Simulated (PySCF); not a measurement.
# C3LaN3 (La(NC)3): the cost of one run

Program: PySCF 2.14.0. Level of theory: PBE0, La lcecp-1-SVP with ECP46, N def2-SVP, C def2-SVP; scalar-relativistic core potentials, no spin–orbit coupling. These are calculated values, not measurements.

3 further runs of the same task are left out: 2 for a known fault of the program, 1 that didn't finish.

## Step 1: The starting structure

7 atoms, charge 0, spin multiplicity 1.

Bond lengths: La1–N2 2.333 Å, La1–N4 2.333 Å, La1–N6 2.333 Å, N2–C3 1.187 Å, N4–C5 1.187 Å, N6–C7 1.187 Å. Angles: N2–La1–N4 120.0°, N2–La1–N6 120.0°, N4–La1–N6 120.0°, La1–N2–C3 180.0°, La1–N4–C5 180.0°, La1–N6–C7 180.0°.

Geometry (Å):

```
La    0.0000    0.0000    0.0000
N     2.3331    0.0000    0.0000
C     3.5200    0.0000    0.0000
N    -1.1665    2.0205    0.0000
C    -1.7600    3.0485    0.0000
N    -1.1665   -2.0205    0.0000
C    -1.7600   -3.0484    0.0000
```

Formal oxidation states: La +3. The 4f shell is empty and lies in the core potential. An earlier session relaxed this geometry at PBE0, La lcecp-1-SVP with ECP46, N def2-SVP, C def2-SVP (singlet, point group D3h).

Its energy there is -309.617773 Eh.

## Step 2: Multiplicity 3 at the relaxed geometry

Contents of run.py (the lines that set the calculation):

```python
mol = gto.M(atom='''
La     0.00000     0.00000     0.00000
N      2.33305    -0.00002     0.00000
C      3.52004    -0.00003     0.00000
N     -1.16651     2.02049     0.00000
C     -1.75999     3.04846     0.00000
N     -1.16654    -2.02047     0.00000
C     -1.76005    -3.04843     0.00000''',
    basis={'La': 'lcecp-1-SVP', 'N': 'def2-SVP', 'C': 'def2-SVP'},
    ecp={'La': 'lcecp-1-SVP'},
    charge=0, spin=2)
mf = dft.UKS(mol, xc='PBE0')
mf.grids.atom_grid = (50, 194)  # f atoms: unpruned, at least (60, 302)
mf = mf.density_fit()  # fitting sets: La AutoAux, N def2-universal-JKFIT, C def2-universal-JKFIT
mf.conv_tol = 1e-08; mf.max_cycle = 55
mf.kernel(dm0)  # dm0: free metal ions and neutral atoms
```

Launch:

```console
$ OMP_NUM_THREADS=2 python run.py
```

**Question.** How long does this run take on 2 threads of Arm Neoverse V2, shared host?

About 9 s.
